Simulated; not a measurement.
Born–Oppenheimer molecular dynamics of a periodic cell of 16 atoms, MgH3Cl2O10 (host MgH4Cl2O10, host structure C2/m, one H atom removed), cell charge -1. It goes on from the last frame of an earlier run, with new velocities.

All numbers below come from DFT PBE, scalar-relativistic, plane waves, PAW. Settings: accuracy low, cutoff 420 eV, k mesh 2x2x2, fermi-dirac smearing 0.05 eV, no spin polarisation.

* ensemble: NVT, Nosé–Hoover chain
* time step: 0.5 fs
* steps asked: 200
* set temperature: 800 K
* starting velocities: zero
* thermostat: time constant 100 fs, chain length 1
* seed: 268547

Frames 2.5 fs apart, positions in Å.

Velocities at 25.0 fs (Å/ps):

```
Mg 2.64 4.35 1.55
H -0.09 1.50 1.36
H -29.88 -17.17 -9.33
H -7.67 2.66 -8.12
Cl -2.42 -3.00 -0.35
Cl 2.16 1.65 2.39
O -0.51 0.94 4.95
O 2.91 1.94 -1.28
O 0.31 0.69 -5.20
O 1.01 -2.07 2.75
O -1.43 -4.83 0.11
O -0.02 -4.10 1.23
O -1.68 0.05 -3.00
O -2.93 6.52 -4.52
O -2.26 -2.93 1.58
O 3.53 0.99 -2.48
```

```xyz
16
Lattice="7.3378 -2.6615 0.0000 7.3378 2.6615 0.0000 -1.7323 0.0000 5.2694" Properties=species:S:1:pos:R:3 time_fs=25.0 energy_less_start_eV=-0.345 T=187
Mg -0.817 -0.023 2.835
H 1.417 -0.514 1.764
H 11.144 0.857 3.453
H 11.290 -0.584 2.806
Cl 7.491 0.155 4.802
Cl 5.235 0.138 1.006
O 11.783 0.168 3.188
O 1.009 0.066 2.409
O 3.171 0.031 4.862
O 9.466 0.129 0.942
O 6.757 -1.037 4.396
O 6.053 -1.008 1.366
O 6.025 1.384 1.126
O 6.733 1.367 4.465
O 4.019 0.193 1.802
O 8.784 0.183 4.169
16
Lattice="7.3378 -2.6615 0.0000 7.3378 2.6615 0.0000 -1.7323 0.0000 5.2694" Properties=species:S:1:pos:R:3 time_fs=27.5 energy_less_start_eV=-0.301 T=166
Mg -0.810 -0.011 2.838
H 1.419 -0.515 1.763
H 11.076 0.812 3.429
H 11.267 -0.571 2.791
Cl 7.487 0.147 4.801
Cl 5.240 0.141 1.010
O 11.781 0.169 3.201
O 1.016 0.071 2.406
O 3.172 0.032 4.850
O 9.467 0.124 0.950
O 6.752 -1.049 4.396
O 6.053 -1.019 1.371
O 6.021 1.384 1.120
O 6.724 1.383 4.454
O 4.014 0.187 1.806
O 8.793 0.185 4.162
16
Lattice="7.3378 -2.6615 0.0000 7.3378 2.6615 0.0000 -1.7323 0.0000 5.2694" Properties=species:S:1:pos:R:3 time_fs=30.0 energy_less_start_eV=-0.232 T=132
Mg -0.802 0.002 2.842
H 1.422 -0.522 1.758
H 11.035 0.774 3.411
H 11.258 -0.548 2.789
Cl 7.488 0.140 4.800
Cl 5.243 0.144 1.010
O 11.777 0.168 3.212
O 1.021 0.077 2.403
O 3.174 0.033 4.842
O 9.464 0.120 0.960
O 6.744 -1.060 4.395
O 6.056 -1.028 1.376
O 6.018 1.386 1.119
O 6.713 1.396 4.443
O 4.011 0.181 1.812
O 8.798 0.188 4.153
16
Lattice="7.3378 -2.6615 0.0000 7.3378 2.6615 0.0000 -1.7323 0.0000 5.2694" Properties=species:S:1:pos:R:3 time_fs=32.5 energy_less_start_eV=-0.223 T=129
Mg -0.793 0.017 2.845
H 1.419 -0.521 1.761
H 11.026 0.765 3.409
H 11.266 -0.544 2.788
Cl 7.492 0.134 4.799
Cl 5.243 0.145 1.004
O 11.770 0.165 3.223
O 1.026 0.083 2.400
O 3.176 0.034 4.838
O 9.458 0.116 0.969
O 6.734 -1.070 4.394
O 6.059 -1.036 1.383
O 6.015 1.389 1.122
O 6.702 1.403 4.434
O 4.011 0.177 1.819
O 8.800 0.189 4.143
16
Lattice="7.3378 -2.6615 0.0000 7.3378 2.6615 0.0000 -1.7323 0.0000 5.2694" Properties=species:S:1:pos:R:3 time_fs=35.0 energy_less_start_eV=-0.290 T=166
Mg -0.783 0.033 2.847
H 1.414 -0.520 1.766
H 11.042 0.792 3.425
H 11.284 -0.572 2.781
Cl 7.500 0.129 4.797
Cl 5.241 0.144 0.996
O 11.760 0.160 3.233
O 1.031 0.089 2.396
O 3.180 0.034 4.840
O 9.448 0.113 0.976
O 6.724 -1.076 4.393
O 6.062 -1.040 1.390
O 6.014 1.393 1.130
O 6.691 1.402 4.428
O 4.015 0.175 1.824
O 8.797 0.189 4.133
16
Lattice="7.3378 -2.6615 0.0000 7.3378 2.6615 0.0000 -1.7323 0.0000 5.2694" Properties=species:S:1:pos:R:3 time_fs=37.5 energy_less_start_eV=-0.347 T=198
Mg -0.773 0.050 2.849
H 1.415 -0.526 1.761
H 11.080 0.835 3.449
H 11.309 -0.601 2.784
Cl 7.509 0.126 4.796
Cl 5.237 0.141 0.985
O 11.750 0.153 3.242
O 1.035 0.096 2.393
O 3.184 0.033 4.846
O 9.435 0.110 0.979
O 6.715 -1.078 4.394
O 6.064 -1.041 1.396
O 6.013 1.397 1.141
O 6.683 1.392 4.424
O 4.022 0.174 1.829
O 8.790 0.189 4.123
16
Lattice="7.3378 -2.6615 0.0000 7.3378 2.6615 0.0000 -1.7323 0.0000 5.2694" Properties=species:S:1:pos:R:3 time_fs=40.0 energy_less_start_eV=-0.374 T=215
Mg -0.763 0.069 2.851
H 1.412 -0.528 1.759
H 11.128 0.867 3.465
H 11.322 -0.609 2.805
Cl 7.518 0.125 4.794
Cl 5.234 0.136 0.975
O 11.740 0.144 3.250
O 1.039 0.103 2.389
O 3.188 0.031 4.852
O 9.420 0.108 0.978
O 6.707 -1.076 4.394
O 6.066 -1.036 1.401
O 6.012 1.399 1.154
O 6.677 1.375 4.423
O 4.032 0.175 1.831
O 8.781 0.187 4.113
16
Lattice="7.3378 -2.6615 0.0000 7.3378 2.6615 0.0000 -1.7323 0.0000 5.2694" Properties=species:S:1:pos:R:3 time_fs=42.5 energy_less_start_eV=-0.408 T=236
Mg -0.753 0.088 2.853
H 1.405 -0.522 1.763
H 11.165 0.886 3.468
H 11.293 -0.610 2.829
Cl 7.525 0.125 4.793
Cl 5.230 0.131 0.967
O 11.734 0.135 3.259
O 1.043 0.109 2.385
O 3.191 0.028 4.857
O 9.405 0.106 0.972
O 6.702 -1.070 4.396
O 6.066 -1.027 1.403
O 6.010 1.400 1.169
O 6.673 1.349 4.425
O 4.044 0.176 1.832
O 8.772 0.184 4.103
16
Lattice="7.3378 -2.6615 0.0000 7.3378 2.6615 0.0000 -1.7323 0.0000 5.2694" Properties=species:S:1:pos:R:3 time_fs=45.0 energy_less_start_eV=-0.470 T=272
Mg -0.744 0.108 2.855
H 1.403 -0.523 1.760
H 11.178 0.898 3.458
H 11.222 -0.606 2.851
Cl 7.528 0.126 4.793
Cl 5.229 0.126 0.963
O 11.733 0.124 3.269
O 1.048 0.117 2.381
O 3.192 0.024 4.857
O 9.389 0.105 0.963
O 6.698 -1.061 4.399
O 6.064 -1.015 1.403
O 6.006 1.397 1.184
O 6.672 1.319 4.429
O 4.057 0.178 1.831
O 8.764 0.180 4.093
16
Lattice="7.3378 -2.6615 0.0000 7.3378 2.6615 0.0000 -1.7323 0.0000 5.2694" Properties=species:S:1:pos:R:3 time_fs=47.5 energy_less_start_eV=-0.497 T=292
Mg -0.736 0.128 2.858
H 1.402 -0.526 1.752
H 11.178 0.898 3.439
H 11.142 -0.572 2.886
Cl 7.527 0.127 4.792
Cl 5.229 0.123 0.964
O 11.736 0.112 3.278
O 1.053 0.124 2.378
O 3.192 0.019 4.852
O 9.375 0.104 0.953
O 6.698 -1.050 4.401
O 6.063 -1.001 1.401
O 6.001 1.391 1.199
O 6.673 1.285 4.433
O 4.069 0.181 1.829
O 8.759 0.174 4.081
16
Lattice="7.3378 -2.6615 0.0000 7.3378 2.6615 0.0000 -1.7323 0.0000 5.2694" Properties=species:S:1:pos:R:3 time_fs=50.0 energy_less_start_eV=-0.432 T=264
Mg -0.728 0.148 2.861
H 1.398 -0.520 1.753
H 11.186 0.891 3.417
H 11.078 -0.521 2.932
Cl 7.522 0.129 4.791
Cl 5.232 0.122 0.968
O 11.737 0.098 3.287
O 1.059 0.131 2.374
O 3.191 0.012 4.843
O 9.363 0.104 0.943
O 6.699 -1.040 4.403
O 6.063 -0.988 1.397
O 5.994 1.382 1.213
O 6.675 1.252 4.436
O 4.077 0.182 1.825
O 8.757 0.168 4.070
16
Lattice="7.3378 -2.6615 0.0000 7.3378 2.6615 0.0000 -1.7323 0.0000 5.2694" Properties=species:S:1:pos:R:3 time_fs=52.5 energy_less_start_eV=-0.305 T=203
Mg -0.722 0.168 2.864
H 1.394 -0.514 1.754
H 11.211 0.899 3.404
H 11.029 -0.496 2.972
Cl 7.515 0.129 4.788
Cl 5.236 0.124 0.975
O 11.739 0.086 3.295
O 1.065 0.139 2.370
O 3.189 0.005 4.832
O 9.354 0.104 0.936
O 6.701 -1.033 4.403
O 6.065 -0.977 1.392
O 5.988 1.371 1.225
O 6.675 1.226 4.438
O 4.082 0.184 1.822
O 8.756 0.161 4.059
```

Of the whole run (100 fs, mean temperature of the second half 238 K): The conserved energy stayed within 0.042 meV per atom of its start (net change -0.027 meV per atom), so the integration is sound. The mean temperature of the second half is 70 % below the set value. A run of 0.1 ps of so small a system gives no equilibrium averages. Limits of this set-up: coarse k mesh, low accuracy level, charged cell in a uniform background, uncorrected.

The run took 6.2 min on 1 thread of AMD EPYC 7R13 Processor (Zen 3), with other jobs on the host, peak memory 0.59 GiB.
